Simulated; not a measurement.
# BAu: what a guessed cell relaxes into

Where does this trial cell of BAu go when cell and atoms are let free?

Program: an electronic-structure code. Level of theory: DFT PBE, scalar-relativistic, plane waves, PAW. These are calculated values, not measurements.

2 further runs of the same task are left out: 1 that didn't finish, 1 set aside as unsound or not needed.

## 1. Starting point

Symmetry: Fm-3m, No. 225, cubic system. The conventional cell has a = 3.867 Å, b = 3.867 Å, c = 3.867 Å, α = 90.00°, β = 90.00°, γ = 90.00°. B (site symmetry m-3m) is surrounded by 6 Au at 1.93 Å. Au (site symmetry m-3m) has 6 B at 1.93 Å as nearest neighbours.

Structure file:

```cif
data_structure
_symmetry_space_group_name_H-M 'P 1'
_symmetry_Int_Tables_number 1
_cell_length_a 2.7345
_cell_length_b 2.7345
_cell_length_c 2.7345
_cell_angle_alpha 60.000
_cell_angle_beta 60.000
_cell_angle_gamma 60.000
_cell_volume 14.46
loop_
_atom_site_label
_atom_site_type_symbol
_atom_site_fract_x
_atom_site_fract_y
_atom_site_fract_z
_atom_site_occupancy
B1 B 0.00000 0.00000 0.00000 1
Au1 Au 0.50000 0.50000 0.50000 1
```

A structure generator made this guess: random cell by space group and Wyckoff sites (Fm-3m, No. 225). The dimensions are guesses.

## 2. Probe: one point on a coarse mesh

Input file input.yaml:

```yaml
crystal:
  lattice:
    - [0.0, 1.93361747, 1.93361747]
    - [1.93361747, 0.0, 1.93361747]
    - [1.93361747, 1.93361747, 0.0]
  atoms:
    - { symbol: B, position: [0.0, 0.0, 0.0] }
    - { symbol: Au, position: [0.5, 0.5, 0.5] }
basis:
  ecutwfc: 420
kpoints:
  mp_grid: { grid: [8, 8, 8] }
hamiltonian:
  xc: pbe
scf:
  occupations: { method: gaussian, width: 0.1 }
  lower_state_search: "off"
output:
  forces: true
  stress: true
  eigenvalues: true
```

Run with:

```
> dft run input.yaml --threads 1 --pin off --max-ram 2048MiB --backend cpu --events-out ev --progress --plain --runs-dir out
```

Output (excerpt; [...] marks lines left out):

```text
[...]
SCF converged after 6 iterations
Free energy (F): -13295.552988 eV
[...]
E sigma→0 (E₀):  -13295.550755 eV
Entropy (-TS):   -0.004467 eV (-2.233 meV/atom)
Fermi energy:    34.897257 eV
[...]
--- Forces (eV/Å), atoms counted from 1 ---
  atom   1  B     -0.00000000     0.00000000    -0.00000000
  atom   2  Au     0.00000000    -0.00000000    -0.00000000
[...]
--- Stress (GPa, compression-positive) ---
      371.029584      -0.000000      -0.000000
        0.000000     371.029584      -0.000000
        0.000000       0.000000     371.029584
  P = ⅓ Tr σ = 371.0296 GPa (3710.296 kbar)
--- Band table (eV; the first three rows and the last of 29) ---
  k-point 0: bands = ["-75.3812", "-26.7993", "-26.7993", "-26.7993", "14.8938", "24.1365", "24.1365", "24.1365", "25.5953", "25.5953", "34.9776", "34.9776", "34.9776", "43.5075", "52.0466"]
[...]
```

It took 1.1 s on 1 thread of Arm Neoverse N1, shared host; peak memory 0.25 GiB.

The probe gives pressure 371.0 GPa, largest force 0.00 eV/Å, gap on this mesh none (metal). A guess like this is first relaxed loosely on the coarse mesh.

## 3. A loose first relaxation

Changes to input.yaml since step 2:

```diff
@@ -21 +21,6 @@
   eigenvalues: true
+relax:
+  adjacent_minimum: "off"
+  f_tol: 0.04
+  max_steps: 70
+  cell: { stress_tol: 0.4 }
```

Run with:

```
> dft run input.yaml --threads 1 --pin off --max-ram 2048MiB --backend cpu --events-out ev --progress --plain --runs-dir out
```

Output:

```text
Warning: RAYON_NUM_THREADS=1 ignored (pool sized by the plan → 1); use --threads N
Engine: dft, aarch64-unknown-linux-gnu
Pseudopotentials: kind: paw
Pseudopotential: B, paw, valence charge 3, recommended cutoff 420 eV (normal), B.paw
Pseudopotential: Au, paw, valence charge 19, recommended cutoff 420 eV (normal), Au.paw
Functional definition: PBE
  parameter kappa = 0.804
  parameter beta = 0.06672455060314922
  exchange = pbe_x(kappa = kappa, mu = beta*pi^2/3)
  correlation = pbe_c(beta = beta)
Crystal: 2 atoms, lattice volume = 14.459 Å³
Basis set: ecut = 420 eV, 283 PW (Γ), exchange–correlation on 40×40×40 points (8 copies of the dense FFT grid, shifted against one another)
Bands: 15, of which v1, the nominal top of the filled ones, is band 11 counted from 1 (10 counted from 0)
Symmetry: 48 space group operations
Space group: Fm-3m (ITA 225), of the structure as read, at distance tolerance 2.4e-5 Å
k-points: 29 of 512
Non-local potential: B, projectors of the file, l = 0: 2, l = 1: 2, l = 2: 1
Non-local potential: Au, projectors of the file, l = 0: 3, l = 1: 2, l = 2: 2, l = 3: 1
PAW form: soft (Blöchl's): semilocal exchange-correlation on the pseudo side does not see the compensation charge
PAW one-centre angular grid: B, 110 points (default); XC on 64 Gauss nodes
PAW one-centre angular grid: Au, 590 points (default); XC on 64 Gauss nodes
Initial density: superposition of atomic densities (neutral atoms: chi_scale 0, normalization atom), corrected by the library's trained network
Initial wavefunctions: pseudopotential atomic-orbital guess
Functional: x = pbe(κ = 0.804, μ = 0.2195149727645171), c = pbe(β = 0.06672455060314922)
SCF iter   1: F=—  HF=-13295.565169 eV  |F-HF|=—  |Δ(HF+E_count)|=         —  Δρ=2.50e-2  dr2=3.38e-2  ethr=1.77e-3  ⟨swp⟩=4.9  Hψ=2094  notcnv=0
preconditioner: auto → none  [metal: Δε(μ)=0.091 eV  Ē_g=17.648 eV  σ=0.100 eV  W_gap=0.47  n_scr=8 (ndim 8)  ℏωp=36.5 eV  f_vac=0.000  D(μ)=0.91/eV (n_scr^D=14)  sad-step TF]
SCF iter   2: F=—  HF=-13295.555939 eV  |F-HF|=—  |Δ(HF+E_count)|=   9.23e-3  Δρ=1.30e-2  dr2=8.57e-3  ethr=1.53e-4  ⟨swp⟩=1.0  Hψ=667  notcnv=0
SCF iter   3: F=—  HF=-13295.553300 eV  |F-HF|=—  |Δ(HF+E_count)|=   2.64e-3  Δρ=2.81e-3  dr2=1.10e-3  ethr=3.89e-5  ⟨swp⟩=2.2  Hψ=661  notcnv=0
SCF iter   4: F=—  HF=-13295.552992 eV  |F-HF|=—  |Δ(HF+E_count)|=   3.08e-4  Δρ=7.29e-4  dr2=5.92e-5  ethr=4.99e-6  ⟨swp⟩=2.0  Hψ=621  notcnv=0
SCF iter   5: F=—  HF=-13295.552988 eV  |F-HF|=—  |Δ(HF+E_count)|=   3.81e-6  Δρ=1.81e-4  dr2=3.95e-6  ethr=2.69e-7  ⟨swp⟩=2.7  Hψ=736  notcnv=0
SCF iter   6: F=-13295.552988 eV  HF=-13295.552988 eV  |F-HF|=6.44e-10  |Δ(HF+E_count)|=   1.34e-7  Δρ=1.02e-5  dr2=7.98e-9  ethr=4.55e-10  ⟨swp⟩=4.2  Hψ=2034  notcnv=0
SCF 1 converged in 6 iterations: F = -13295.552988 eV  dr2 = 7.98e-9
relax step   1: F+E_penalty+E_count = -13295.55298821 eV  Δ(F+E_penalty+E_count) = +0.000e0 eV  max|allowed force component| = 1.728e-28 eV/Å  Δτ_max = 0.0000 Å  P = +371.030 GPa  Ω = 14.459 Å³  (6 SCF iters, dr2 threshold 1.00e-7 eV, accepted)
Crystal: 2 atoms, lattice volume = 16.679 Å³
Basis set: ecut = 420 eV, 331 PW (Γ), exchange–correlation on 40×40×40 points (8 copies of the dense FFT grid, shifted against one another)
Initial density: handed on by an earlier stage of this run
Initial wavefunctions: those handed on with the density
iter 1 solved again at ethr=1.76e-3 eV; its pass at ethr=3.10e-3 eV (dr2=3.88e-1 eV) is discarded
SCF iter   1: F=—  HF=-13299.553391 eV  |F-HF|=—  |Δ(HF+E_count)|=         —  Δρ=4.66e-2  dr2=3.89e-1  ethr=1.76e-3  ⟨swp⟩=1.0  Hψ=2723  notcnv=0
preconditioner: auto → none  [insulator: Δε(μ)=0.263 eV  Ē_g=16.072 eV  σ=0.100 eV  W_gap=0.85  n_scr=8 (ndim 8)  ℏωp=34.0 eV  f_vac=0.000  D(μ)=0.56/eV (n_scr^D=0)  ε∞_Penn≈5.5]
SCF iter   2: F=—  HF=-13299.424670 eV  |F-HF|=—  |Δ(HF+E_count)|=   1.29e-1  Δρ=1.87e-2  dr2=3.98e-2  ethr=1.76e-3  ⟨swp⟩=2.1  Hψ=740  notcnv=0
SCF iter   3: F=—  HF=-13299.412087 eV  |F-HF|=—  |Δ(HF+E_count)|=   1.26e-2  Δρ=5.43e-3  dr2=3.00e-3  ethr=1.81e-4  ⟨swp⟩=2.7  Hψ=993  notcnv=0  defer=2
SCF iter   4: F=—  HF=-13299.411512 eV  |F-HF|=—  |Δ(HF+E_count)|=   5.75e-4  Δρ=1.71e-3  dr2=2.00e-4  ethr=1.36e-5  ⟨swp⟩=2.3  Hψ=609  notcnv=0  defer=2
SCF iter   5: F=—  HF=-13299.411543 eV  |F-HF|=—  |Δ(HF+E_count)|=   3.06e-5  Δρ=2.18e-4  dr2=3.12e-6  ethr=9.09e-7  ⟨swp⟩=2.0  Hψ=697  notcnv=0  defer=2
SCF iter   6: F=—  HF=-13299.411529 eV  |F-HF|=—  |Δ(HF+E_count)|=   1.39e-5  Δρ=1.68e-5  dr2=2.16e-8  ethr=9.09e-10  ⟨swp⟩=6.3  Hψ=2149  notcnv=0
SCF iter   7: F=-13299.411529 eV  HF=-13299.411529 eV  |F-HF|=3.64e-12  |Δ(HF+E_count)|=   1.12e-9  Δρ=5.84e-7  dr2=3.65e-11  ethr=9.81e-11  ⟨swp⟩=1.9  Hψ=1323  notcnv=0
SCF 2 converged in 7 iterations: F = -13299.411529 eV  dr2 = 3.65e-11
relax step   2: F+E_penalty+E_count = -13299.41152874 eV  Δ(F+E_penalty+E_count) = -3.859e0 eV  max|allowed force component| = 1.732e-29 eV/Å  Δτ_max = 0.0000 Å  P = +201.920 GPa  Ω = 16.679 Å³  energy of the carried Pulay correction = -4.876e-3 eV  (7 SCF iters, dr2 threshold 2.00e-7 eV, accepted)
Crystal: 2 atoms, lattice volume = 19.114 Å³
Basis set: ecut = 420 eV, 339 PW (Γ), exchange–correlation on 40×40×40 points (8 copies of the dense FFT grid, shifted against one another)
iter 1 solved again at ethr=1.55e-3 eV; its pass at ethr=3.10e-3 eV (dr2=3.40e-1 eV) is discarded
SCF iter   1: F=—  HF=-13301.730314 eV  |F-HF|=—  |Δ(HF+E_count)|=         —  Δρ=3.85e-2  dr2=3.42e-1  ethr=1.55e-3  ⟨swp⟩=1.0  Hψ=2677  notcnv=0
preconditioner: auto → none  [insulator: Δε(μ)=0.188 eV  Ē_g=14.490 eV  σ=0.100 eV  W_gap=0.67  n_scr=8 (ndim 8)  ℏωp=31.8 eV  f_vac=0.000  D(μ)=0.65/eV (n_scr^D=0)  ε∞_Penn≈5.8]
SCF iter   2: F=—  HF=-13301.630503 eV  |F-HF|=—  |Δ(HF+E_count)|=   9.98e-2  Δρ=1.87e-2  dr2=5.58e-2  ethr=1.55e-3  ⟨swp⟩=2.1  Hψ=740  notcnv=0
SCF iter   3: F=—  HF=-13301.614135 eV  |F-HF|=—  |Δ(HF+E_count)|=   1.64e-2  Δρ=5.37e-3  dr2=3.22e-3  ethr=2.54e-4  ⟨swp⟩=2.4  Hψ=876  notcnv=0  defer=3
SCF iter   4: F=—  HF=-13301.613376 eV  |F-HF|=—  |Δ(HF+E_count)|=   7.59e-4  Δρ=8.92e-4  dr2=4.16e-5  ethr=1.47e-5  ⟨swp⟩=2.1  Hψ=721  notcnv=0  defer=3
SCF iter   5: F=—  HF=-13301.613424 eV  |F-HF|=—  |Δ(HF+E_count)|=   4.77e-5  Δρ=2.05e-4  dr2=4.48e-6  ethr=1.89e-7  ⟨swp⟩=2.0  Hψ=494  notcnv=0  defer=3
SCF iter   6: F=-13301.613422 eV  HF=-13301.613422 eV  |F-HF|=3.18e-8  |Δ(HF+E_count)|=   1.63e-6  Δρ=2.68e-5  dr2=5.09e-8  ethr=9.09e-10  ⟨swp⟩=4.1  Hψ=2105  notcnv=0
SCF 3 converged in 6 iterations: F = -13301.613422 eV  dr2 = 5.09e-8
relax step   3: F+E_penalty+E_count = -13301.61342223 eV  Δ(F+E_penalty+E_count) = -2.202e0 eV  max|allowed force component| = 3.760e-29 eV/Å  Δτ_max = 0.0000 Å  P = +99.007 GPa  Ω = 19.114 Å³  energy of the carried Pulay correction = -9.493e-3 eV  (6 SCF iters, dr2 threshold 2.00e-7 eV, accepted)
[... 11 lines left out ...]
relax step   4: F+E_penalty+E_count = -13302.68035528 eV  Δ(F+E_penalty+E_count) = -1.067e0 eV  max|allowed force component| = 1.535e-29 eV/Å  Δτ_max = 0.0000 Å  P = +39.087 GPa  Ω = 21.712 Å³  energy of the carried Pulay correction = -1.375e-2 eV  (6 SCF iters, dr2 threshold 2.00e-7 eV, accepted)
[... 11 lines left out ...]
relax step   5: F+E_penalty+E_count = -13302.98409734 eV  Δ(F+E_penalty+E_count) = -3.037e-1 eV  max|allowed force component| = 1.594e-29 eV/Å  Δτ_max = 0.0000 Å  P = -2.707 GPa  Ω = 24.682 Å³  energy of the carried Pulay correction = -1.794e-2 eV  (6 SCF iters, dr2 threshold 2.00e-7 eV, accepted)
[... 11 lines left out ...]
relax step   6: F+E_penalty+E_count = -13302.98646508 eV  Δ(F+E_penalty+E_count) = -2.368e-3 eV  max|allowed force component| = 3.195e-29 eV/Å  Δτ_max = 0.0000 Å  P = +0.095 GPa  Ω = 24.433 Å³  energy of the carried Pulay correction = -1.761e-2 eV  (6 SCF iters, dr2 threshold 2.00e-7 eV, accepted)
[... 11 lines left out ...]
relax step   7: F+E_penalty+E_count = -13303.18972731 eV  Δ(F+E_penalty+E_count) = -2.033e-1 eV  max|allowed force component| = 2.130e-29 eV/Å  Δτ_max = 0.0000 Å  P = +11.209 GPa  Ω = 24.433 Å³  stress off target by 1.12e1 GPa  SCF on the basis re-selected at this cell (its energy is not comparable with the rows above)  (6 SCF iters)
[... 12 lines left out ...]
relax step   8: F+E_penalty+E_count = -13303.23545201 eV  Δ(F+E_penalty+E_count) = -4.572e-2 eV  max|allowed force component| = 1.024e-28 eV/Å  Δτ_max = 0.0000 Å  P = +3.790 GPa  Ω = 25.452 Å³  energy of the carried Pulay correction = -8.869e-4 eV  (6 SCF iters, dr2 threshold 2.00e-7 eV, accepted)
[... 11 lines left out ...]
relax step   9: F+E_penalty+E_count = -13303.24220962 eV  Δ(F+E_penalty+E_count) = -6.758e-3 eV  max|allowed force component| = 1.906e-29 eV/Å  Δτ_max = 0.0000 Å  P = +0.312 GPa  Ω = 26.036 Å³  energy of the carried Pulay correction = -1.477e-3 eV  (6 SCF iters, dr2 threshold 2.00e-7 eV, accepted)
iter 1 solved again at ethr=1.42e-8 eV; its pass at ethr=3.10e-3 eV (dr2=3.12e-6 eV) is discarded
SCF iter   1: F=—  HF=-13303.243486 eV  |F-HF|=—  |Δ(HF+E_count)|=         —  Δρ=2.46e-4  dr2=1.16e-6  ethr=1.42e-8  ⟨swp⟩=3.0  Hψ=3201  notcnv=0
preconditioner: auto → none  [metal: Δε(μ)=0.024 eV  Ē_g=11.090 eV  σ=0.100 eV  W_gap=0.13  n_scr=8 (ndim 8)  ℏωp=27.2 eV  f_vac=0.000  D(μ)=0.77/eV (n_scr^D=0)]
SCF iter   2: F=—  HF=-13303.243522 eV  |F-HF|=—  |Δ(HF+E_count)|=   3.57e-5  Δρ=1.21e-4  dr2=2.22e-7  ethr=5.29e-9  ⟨swp⟩=2.0  Hψ=755  notcnv=0
SCF iter   3: F=—  HF=-13303.243533 eV  |F-HF|=—  |Δ(HF+E_count)|=   1.10e-5  Δρ=1.88e-5  dr2=8.10e-9  ethr=1.01e-9  ⟨swp⟩=2.3  Hψ=673  notcnv=0
iter 4 did not close the SCF: its close was put off for the readings that it lacked (scf_convergence_deferred on its scf_iter line)
SCF iter   4: F=-13303.243533 eV  HF=-13303.243533 eV  |F-HF|=2.65e-9  |Δ(HF+E_count)|=   2.72e-7  Δρ=2.31e-6  dr2=3.45e-10  ethr=3.68e-11  ⟨swp⟩=2.3  Hψ=752  notcnv=0
iter 5 did not close the SCF: its close was put off for the readings that it lacked (scf_convergence_deferred on its scf_iter line)
SCF iter   5: F=-13303.243533 eV  HF=-13303.243533 eV  |F-HF|=7.28e-12  |Δ(HF+E_count)|=   2.76e-9  Δρ=1.32e-7  dr2=9.75e-13  ethr=1.57e-12  ⟨swp⟩=2.2  Hψ=657  notcnv=0
SCF iter   6: F=-13303.243533 eV  HF=-13303.243533 eV  |F-HF|=3.64e-12  |Δ(HF+E_count)|=  1.82e-12  Δρ=1.04e-8  dr2=6.53e-15  ethr=1.00e-12  ⟨swp⟩=1.7  Hψ=1021  notcnv=0
SCF 10 converged in 6 iterations: F = -13303.243533 eV  dr2 = 6.53e-15
relax step  10: F+E_penalty+E_count = -13303.24353288 eV  Δ(F+E_penalty+E_count) = -1.323e-3 eV  max|allowed force component| = 2.344e-29 eV/Å  Δτ_max = 0.0000 Å  P = +0.282 GPa  Ω = 26.036 Å³  stress off target by 2.82e-1 GPa  SCF on the basis re-selected at this cell (its energy is not comparable with the rows above)  (6 SCF iters)
basis re-selected at this cell: Δ(F+E_penalty+E_count) = -1.323e-3 eV, ΔP = -0.030 GPa vs the last step (what re-selecting the basis moved, of the pressure what is left beyond the Pulay correction that the steps carried, after the strain that the cell walked since its last selection, with what the two solves' SCF thresholds leave and, on support functions, any second-order correction that the steps lacked; it is no measure of the basis error at this ecutwfc). This SCF's stress stands 2.82e-1 GPa from its target on what of the cell is left free (relax.cell.stress_tol is 4.00e-1 GPa) and its largest allowed force component is 2.34e-29 eV/Å (relax.f_tol is 4.00e-2 eV/Å): within both
SCF converged after 6 iterations
Free energy (F): -13303.243533 eV
Harris-Foulkes:  -13303.243533 eV  (|F-HF|=3.64e-12)
Internal energy: -13303.239703 eV  (E = F + TS)
E sigma→0 (E₀):  -13303.241618 eV
Entropy (-TS):   -0.003830 eV (-1.915 meV/atom)
Fermi energy:    16.612282 eV
--- Per-component energies (eV) ---
  E_band       = -271.428902
  E_kinetic    = 646.033922
  E_local      = -2081.622707  (includes V_loc(G=0)·N_el)
  E_nonlocal   = 83.769521
  E_hartree    = 877.145023
  E_xc         = -259.106029
  E_vxc        = -312.132484  (∫ρ·V_xc dr)
  E_paw        = -9783.340157  (= ΣΔE_a)
  E_vpaw       = -361.768619  (= ΣTr[D̂ρ^β])
  E_aug_tail   = 0.001420  (compensation charges beyond the density's cutoff)
  E_ewald      = -2786.120696
  E_smearing   = -0.003830  (= −TS)
  E_closure    = -0.000000  (closes the sum)
  Σ components = -13303.243533   (vs F -13303.243533, Δ=0.00e0)
--- Forces (eV/Å), atoms counted from 1 ---
  atom   1  B     -0.00000000     0.00000000    -0.00000000
  atom   2  Au     0.00000000    -0.00000000     0.00000000
  max |Σ_I F_I| component: 4.57e-29 eV/Å
--- Stress (GPa, compression-positive) ---
        0.282101       0.000000       0.000000
        0.000000       0.282101       0.000000
        0.000000       0.000000       0.282101
  P = ⅓ Tr σ = 0.2821 GPa (2.821 kbar)
--- Band table (eV; the first three rows and the last of 29) ---
  k-point 0: bands = ["-90.0740", "-41.4603", "-41.4603", "-41.4603", "4.5105", "11.1429", "11.1429", "11.1429", "11.4994", "11.4994", "18.5262", "18.5262", "18.5262", "25.6680", "28.2199"]
  k-point 1: bands = ["-90.0738", "-41.4659", "-41.4612", "-41.4612", "4.8472", "10.9900", "11.1101", "11.1101", "11.4171", "11.4171", "17.8696", "19.0402", "19.0402", "26.1907", "27.9667"]
  k-point 2: bands = ["-90.0734", "-41.4794", "-41.4632", "-41.4632", "5.8083", "10.5884", "10.6116", "10.6116", "11.7620", "11.7620", "16.3808", "20.2515", "20.2515", "25.7019", "27.8383"]
  k-point 28: bands = ["-90.0725", "-41.4859", "-41.4859", "-41.4755", "7.7715", "10.4373", "10.5395", "10.5395", "12.7491", "15.0948", "15.2008", "15.2008", "16.5889", "25.0985", "28.2037"]
--- Relaxed structure (8 steps of the walk, 8 accepted, 2 SCFs on fresh bases) ---
  F+E_penalty+E_count = -13303.24353288 eV   max|allowed force component| = 2.344e-29 eV/Å   (the final SCF, on the basis selected at the relaxed cell)
  cell:  # Å, volume = 26.0357 Å³
    - [-2.0795488055218786e-33, 2.3524111155386476, 2.3524111155386476]
    - [2.3524111155386476, 1.3980427961220933e-33, 2.3524111155386476]
    - [2.3524111155386476, 2.3524111155386476, 9.904129388940804e-34]
  atoms:
    - { symbol: B, position: [-1.9920485558990125e-34, 2.9880728338485393e-34, 2.3240566485488936e-34] }
    - { symbol: Au, position: [0.5, 0.5, 0.5] }
```

Run time: 13 s. Hardware: 1 thread of Arm Neoverse N1, shared host; peak memory 0.28 GiB.

Relaxation path:

| step | energy from step 1 (eV/cell) | largest force component (eV/Å) | pressure (GPa) | volume (Å³) |
| --- | --- | --- | --- | --- |
| 1 | 0.0000 | 0.0000 | 371.03 | 14.46 |
| 2 | -3.8585 | 0.0000 | 201.92 | 16.68 |
| 3 | -6.0604 | 0.0000 | 99.01 | 19.11 |
| 4 | -7.1274 | 0.0000 | 39.09 | 21.71 |
| 5 | -7.4311 | 0.0000 | -2.71 | 24.68 |
| 6 | -7.4335 | 0.0000 | 0.10 | 24.43 |
| 7 | -7.6367 | 0.0000 | 11.21 | 24.43 |
| 8 | -7.6825 | 0.0000 | 3.79 | 25.45 |
| 9 | -7.6892 | 0.0000 | 0.31 | 26.04 |
| 10 | -7.6905 | 0.0000 | 0.28 | 26.04 |

Step 1 is the start. Steps 7, 10 each repeat the geometry before them on a plane-wave basis chosen anew, so the energy can jump there without any move.

Lengths and angles in the start's conventional setting:

|  | before | after | change |
| --- | --- | --- | --- |
| a (Å) | 3.867 | 4.705 | +21.7 % |
| b (Å) | 3.867 | 4.705 | +21.7 % |
| c (Å) | 3.867 | 4.705 | +21.7 % |
| volume (Å³/atom) | 7.23 | 13.02 | +80.1 % |
| shortest distance (Å) | 1.934 | 2.352 | +21.7 % |
| space group (0.01 Å) | Fm-3m | Fm-3m | same |

Forces and stress were held to the start's 48 operations: a distortion of lower symmetry was not tested.

[end of part 1 of 2]
